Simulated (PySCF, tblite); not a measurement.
**C6H8GeO2: geometry, infrared bands and NMR shifts**

Wanted: the infrared bands and NMR shifts of C6H8GeO2 (`COC(=O)C1=[CH][GeH2][CH]=C1`), by calculation.

The runs use tblite 0.8.0 and PySCF 2.14.0, with density-fitted response routines of our own; the level of theory stands in each step. All values are computed, except where a source is named. Atoms are numbered from 0 throughout.

## Step 1: The starting structure

17 atoms, charge 0, multiplicity 1; geometry from: force field or distance geometry start.

Bonds of the start (Å): C0–O1 1.43, O1–C2 1.38, C2–O3 1.27, C2–C4 1.48, C4–C5 1.33, C5–Ge6 1.90, Ge6–C7 1.90, C7–C8 1.33, C8–C4 1.48, C0–H9 1.11, C0–H10 1.10, C0–H11 1.10, C5–H12 1.09, Ge6–H13 1.55, Ge6–H14 1.56, C7–H15 1.08, C8–H16 1.08.

## Step 2: Geometry optimisation with GFN2-xTB

The job: settings as JSON, then the geometry in Å.

```
{"job": {"kind": "relax", "xc": "GFN2-xTB", "basis": "xTB"}, "charge": 0, "multiplicity": 1}
C      3.414300     0.108600     0.443700
O      2.001700    -0.122600     0.529900
C      1.097300     0.390900    -0.374400
O      1.484400     1.116400    -1.347300
C     -0.350400     0.107900    -0.215200
C     -0.836300    -0.638200     0.768000
Ge    -2.722600    -0.799400     0.667600
C     -2.614400     0.291000    -0.878700
C     -1.362900     0.627600    -1.156000
H      3.606700     1.199800     0.516200
H      3.918000    -0.405600     1.279100
H      3.790700    -0.288500    -0.515400
H     -0.229100    -1.094200     1.550700
H     -3.168700    -2.250900     0.346400
H     -3.443000    -0.079900     1.847500
H     -3.472600     0.594700    -1.466100
H     -1.120100     1.254400    -2.005900
```

Command:

```console
> OMP_NUM_THREADS=1 python probes_run.py task.json out
```

This one command runs all jobs of the session in turn.

Output:

```text
step      E/eV     max force
  0    -731.82908    4.367
  1    -732.00496    4.373
  2    -732.14407    0.723
  3    -732.18786    0.547
  4    -732.27213    0.859
  5    -732.30497    0.701
  6    -732.35737    0.348
  7    -732.37245    0.306
  8    -732.39127    0.374
  9    -732.40284    0.270
 10    -732.41062    0.192
 11    -732.41447    0.161
 12    -732.41698    0.124
 13    -732.41868    0.099
 14    -732.41950    0.054
 15    -732.41986    0.044
 16    -732.42016    0.055
 17    -732.42058    0.071
 18    -732.42113    0.073
 19    -732.42162    0.067
 20    -732.42192    0.035
 21    -732.42209    0.031
 22    -732.42225    0.031
 23    -732.42241    0.030
 24    -732.42253    0.022
 25    -732.42260    0.022
 26    -732.42265    0.021
 27    -732.42270    0.023
 28    -732.42277    0.027
 29    -732.42285    0.023
 30    -732.42294    0.031
 31    -732.42305    0.036
 32    -732.42319    0.044
 33    -732.42334    0.037
 34    -732.42346    0.022
 35    -732.42353    0.018
 36    -732.42358    0.016
 37    -732.42361    0.014
 38    -732.42364    0.013
 39    -732.42366    0.009
```

Hardware: 1 thread of Arm Neoverse V1, shared host.

Step by step: (not every step is listed)

```csv
step,energy from step 0 (eV),largest force (eV/Å)
0,0.0000,4.3668
1,-0.1759,4.3727
2,-0.3150,0.7226
3,-0.3588,0.5465
4,-0.4430,0.8587
5,-0.4759,0.7005
6,-0.5283,0.3484
7,-0.5434,0.3057
8,-0.5622,0.3737
10,-0.5815,0.1925
12,-0.5879,0.1245
14,-0.5904,0.0544
16,-0.5911,0.0547
18,-0.5920,0.0734
20,-0.5928,0.0353
22,-0.5932,0.0310
24,-0.5935,0.0217
26,-0.5936,0.0209
28,-0.5937,0.0269
30,-0.5939,0.0313
32,-0.5941,0.0444
34,-0.5944,0.0222
35,-0.5945,0.0183
36,-0.5945,0.0159
37,-0.5945,0.0137
38,-0.5946,0.0131
39,-0.5946,0.0093
```

Close pairs (by a distance rule), those that changed most:

```csv
bond,before (Å),after (Å),change (Å)
C2–O3,1.274,1.207,-0.067
Ge6–H14,1.558,1.500,-0.058
C5–Ge6,1.896,1.953,+0.057
Ge6–C7,1.895,1.950,+0.055
Ge6–H13,1.552,1.500,-0.052
O1–C2,1.378,1.343,-0.035
C0–H9,1.110,1.092,-0.018
C4–C5,1.326,1.344,+0.018
```

The next job starts from the end point, and lists it.

## Step 3: Harmonic vibrations with GFN2-xTB

The job: settings as JSON, then the geometry in Å.

```
{"job": {"kind": "ir", "xc": "GFN2-xTB", "basis": "xTB"}, "charge": 0, "multiplicity": 1}
C      3.297417     0.131913     0.393701
O      1.912123    -0.137368     0.538536
C      1.111925     0.408794    -0.391798
O      1.525256     1.088753    -1.299614
C     -0.315325     0.080377    -0.170302
C     -0.777537    -0.676577     0.840104
Ge    -2.718898    -0.798614     0.671295
C     -2.579895     0.320292    -0.919437
C     -1.293514     0.617556    -1.120289
H      3.482089     1.207165     0.439929
H      3.794720    -0.377114     1.215078
H      3.658887    -0.243111    -0.566074
H     -0.120009    -1.104859     1.575871
H     -3.228752    -2.192632     0.454978
H     -3.472136    -0.210932     1.827759
H     -3.362953     0.673215    -1.568077
H     -0.920397     1.225171    -1.931569
```

Output:

```text
mode    cm-1     km/mol
  1      26.6      1.24
  2      51.4      0.89
  3      90.7      0.17
  4     129.0      1.09
  5     178.3      2.57
  6     244.3      1.53
  7     274.6      7.39
  8     288.2     17.55
  9     419.0      8.92
 10     423.1     10.76
 11     431.3     35.73
 12     471.8      8.60
 13     564.6     87.53
 14     585.9      0.17
 15     631.0      8.36
 16     698.3    129.84
 17     698.4      4.27
 18     755.2     68.79
 19     779.0      0.25
 20     796.4     12.74
 21     819.2    201.77
 22     884.5     28.33
 23     915.6      1.17
 24     982.9     26.89
 25    1067.6     14.25
 26    1100.8      6.70
 27    1123.7      1.80
 28    1149.6    133.32
 29    1155.9    125.55
 30    1214.8    123.27
 31    1303.9     32.98
 32    1388.7      6.56
 33    1442.5      7.03
 34    1464.6      3.51
 35    1551.4      7.88
 36    1608.0     14.38
 37    1738.3    388.89
 38    1970.4    254.58
 39    2025.5    448.46
 40    2975.1     15.71
 41    2988.0     17.12
 42    3045.5      9.70
 43    3078.1      7.81
 44    3098.3     25.99
 45    3109.3     15.94
```

Hardware: 1 thread of Arm Neoverse V1, shared host.

The strongest bands and the atoms that carry them (share of the mass-weighted mode):

```csv
cm⁻¹,km/mol,atoms
698,129.8,"C2 46 %, H15 14 %"
819,201.8,"H14 47 %, H13 47 %"
1150,133.3,"O1 18 %, C2 17 %, H10 16 %, C0 15 %"
1156,125.5,"O1 28 %, H10 17 %, C2 13 %"
1215,123.3,"H16 29 %, C2 20 %, C4 17 %, H15 13 %"
1738,388.9,"C2 63 %, O3 36 %"
1970,254.6,"H14 50 %, H13 49 %"
2026,448.5,"H13 49 %, H14 49 %"
```

## Step 4: Nuclear shieldings: PBE0/pcSseg-1

Settings changed since step 3:

```diff
@@ -1,2 +1,2 @@
-{"job": {"kind": "ir", "xc": "GFN2-xTB", "basis": "xTB"}, "charge": 0, "multiplicity": 1}
+{"job": {"kind": "nmr", "xc": "PBE0", "basis": "pcSseg-1"}, "charge": 0, "multiplicity": 1}
 C      3.297417     0.131913     0.393701
```

Level: GIAO PBE0/pcSseg-1 NMR shielding, non-relativistic, gas phase.

Output:

```text
coarse grid: 68632 points
cycle   1  E = -2459.7131598844  dE =  8.797e-01  |g| = 1.226e+00  |ddm| = 4.101e+00
cycle   2  E = -2459.3724699289  dE =  3.407e-01  |g| = 1.797e+00  |ddm| = 2.222e+00
cycle   3  E = -2459.8735751508  dE = -5.011e-01  |g| = 4.261e-01  |ddm| = 1.755e+00
cycle   4  E = -2459.9048417045  dE = -3.127e-02  |g| = 1.142e-01  |ddm| = 3.910e-01
cycle   5  E = -2459.9067916295  dE = -1.950e-03  |g| = 3.889e-02  |ddm| = 8.623e-02
cycle   6  E = -2459.9070444088  dE = -2.528e-04  |g| = 9.418e-03  |ddm| = 3.299e-02
cycle   7  E = -2459.9070612528  dE = -1.684e-05  |g| = 3.818e-03  |ddm| = 1.194e-02
cycle   8  E = -2459.9070646893  dE = -3.437e-06  |g| = 8.248e-04  |ddm| = 3.756e-03
final grid: 145680 points
cycle   9  E = -2459.9071130912  dE =  3.172e-07  |g| = 1.466e-03  |ddm| = 2.711e-03
cycle  10  E = -2459.9071116479  dE =  1.443e-06  |g| = 2.870e-03  |ddm| = 3.914e-03
cycle  11  E = -2459.9071135838  dE = -1.936e-06  |g| = 2.636e-04  |ddm| = 2.670e-03
cycle  12  E = -2459.9071135966  dE = -1.282e-08  |g| = 3.243e-05  |ddm| = 1.979e-04
cycle  13  E = -2459.9071135968  dE = -1.814e-10  |g| = 1.298e-05  |ddm| = 3.689e-05
converged SCF energy = -2459.9071135968

GIAO shielding tensors (ppm)
atom      isotropic    diamagn.    paramagn.     s11        s22        s33       span
  0 C      132.977     241.329    -108.351    103.786    117.420    177.726     73.940
  1 O      155.175     403.144    -247.969    -28.985    245.627    248.883    277.868
  2 C       16.925     251.392    -234.467    -78.987     58.323     71.440    150.427
  3 O      -91.204     403.781    -494.984   -356.054   -238.705    321.148    677.202
  4 C       31.189     259.836    -228.648    -73.478     50.715    116.330    189.808
  5 C       36.518     251.948    -215.429    -70.507      8.331    171.732    242.239
  6 Ge    1466.227    2754.790   -1288.563   1304.086   1478.770   1615.824    311.738
  7 C       52.185     260.894    -208.709    -51.108     40.769    166.895    218.003
  8 C       32.090     248.799    -216.710    -86.291     40.973    141.587    227.878
  9 H       27.634      27.562       0.071     23.888     25.385     33.628      9.740
 10 H       27.854      27.543       0.311     23.850     26.474     33.237      9.386
 11 H       27.633      27.564       0.069     23.888     25.386     33.624      9.737
 12 H       24.056      33.111      -9.055     21.686     22.269     28.212      6.526
 13 H       26.959      28.451      -1.492     20.609     21.423     38.846     18.237
 14 H       26.959      28.450      -1.491     20.609     21.423     38.845     18.237
 15 H       25.215      30.489      -5.274     23.733     25.084     26.828      3.095
 16 H       23.851      31.895      -8.044     21.140     21.818     28.594      7.454
```

It took 50 s on 1 thread of Arm Neoverse V1, shared host; peak memory 0.97 GiB.

Shifts follow as δ = σ(reference) − σ, with reference shieldings (ppm) from runs at the same level and on the same kind of geometry: 1H TMS 31.72, 13C TMS 186.9, 17O H2O 336.1, 73Ge GeMe4 1331. The references are single molecules in the gas phase, so shifts against H2O, NH3, PH3, H3PO4 or CFCl3 are not on the usual liquid scales and can be off by tens of ppm. Atoms listed in one row are averaged.

```csv
atoms,environment,σ (ppm),δ (ppm)
C2,ester carbonyl carbon,16.9,170.0
C4,α carbon of a C=C–C=O unit,31.2,155.7
C8,alkene CH,32.1,154.8
C5,β carbon of a C=C–C=O unit,36.5,150.4
C7,alkene CH,52.2,134.7
C0,methyl carbon bonded to O,133.0,53.9
H16,hydrogen on an alkene CH,23.85,7.87
H12,hydrogen on a β carbon of a C=C–C=O unit,24.06,7.66
H15,hydrogen on an alkene CH,25.21,6.50
"H13, H14","hydrogen on a germanium bonded to 2 C, in a 5-membered ring",26.96,4.76
"H9, H10, H11",hydrogen on a methyl carbon bonded to O,27.71,4.01
O3,ester carbonyl oxygen,-91.2,427.3
O1,ester alkoxy oxygen,155.2,180.9
Ge6,"germanium bonded to 2 C, 2 H, in a 5-membered ring",1466,-135
```

Charges from the same density, by scheme (e):

```csv
atoms,Mulliken,IAO,Hirshfeld,ESP fit
C0,-0.02,-0.21,-0.04,-0.27
O1,-0.48,-0.34,-0.09,-0.31
C2,0.62,0.51,0.20,0.80
O3,-0.41,-0.47,-0.25,-0.54
C4,-0.33,-0.05,-0.02,-0.17
C5,-0.29,-0.36,-0.12,-0.33
Ge6,0.61,0.63,0.34,0.52
C7,-0.38,-0.40,-0.14,-0.43
C8,0.03,-0.14,-0.05,-0.02
```

Mayer bond orders: C0–O1 0.87, O1–C2 1.10, C2–O3 1.92, C2–C4 0.96, C4–C5 1.68, C5–Ge6 0.87, Ge6–C7 0.91, C7–C8 1.77, C8–C4 1.08.

Ring of atoms C4, C5, Ge6, C7, C8: NICS(0) 0.1, NICS(1) -2.5, NICS(1)zz 0.6 ppm (means of both faces).

## Step 5: Summary of results

| quantity | value |
| --- | --- |
| strongest single infrared mode (GFN2-xTB) | 2026 cm⁻¹, 448 km/mol |
| zero-point energy (GFN2-xTB) | 74.0 kcal/mol |
| 13C shifts against TMS (PBE0/pcSseg-1) | 170.0, 155.7, 154.8, 150.4, 134.7, 53.9 ppm |
| 1H shifts against TMS (PBE0/pcSseg-1, means over atoms taken as alike) | 7.87, 7.66, 6.50, 4.76, 4.01 ppm |
| 17O shifts against H2O (PBE0/pcSseg-1) | 427.3, 180.9 ppm |
| 73Ge shifts against GeMe4 (PBE0/pcSseg-1) | -135 ppm |

In words: Relaxing lowered the energy by 0.595 eV in 39 steps; the close pair that moved most is C2–O3, from 1.274 to 1.207 Å. No mode is imaginary among the 45: a minimum at this level. The strongest single mode, at 2026 cm⁻¹, moves mainly H13 and H14. Unscaled tight-binding wavenumbers are off by several per cent, some by more. Its intensities can rank the bands wrongly. At PBE0/pcSseg-1: The widest tensor belongs to O3: span 677 ppm, with a paramagnetic part of -495 ppm. Spin-orbit coupling is left out, which matters for shieldings and couplings at and beside the heavy atoms.
